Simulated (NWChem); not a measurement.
Lowest excitation of trans-dichloroethylene (C2H2Cl2)

```
C
C 1 1.3343
H 1 1.0918 2 123.16
H 2 1.0918 1 123.16 3 180.00
Cl 1 1.7357 3 114.86 2 180.00
Cl 2 1.7357 4 114.86 1 180.00
```
Charge 0, spin multiplicity 1.

All runs are NWChem calculations. The geometry was optimised at B3LYP/def2-SVP, a minimum by its harmonic frequencies.

Basis set: def2-SVP.

B3LYP has NWChem's definition, with VWN1-RPA local correlation.

**Question.** One of these methods gave a lowest vertical singlet excitation energy of 7.25 eV. Which?
(A) CIS
(B) TD-PBE
(C) TD-B3LYP
(D) TDA-CAM-B3LYP

**Answer.** A, CIS. The others give 5.83 (TD-PBE), 6.14 (TD-B3LYP), 6.47 (TDA-CAM-B3LYP).
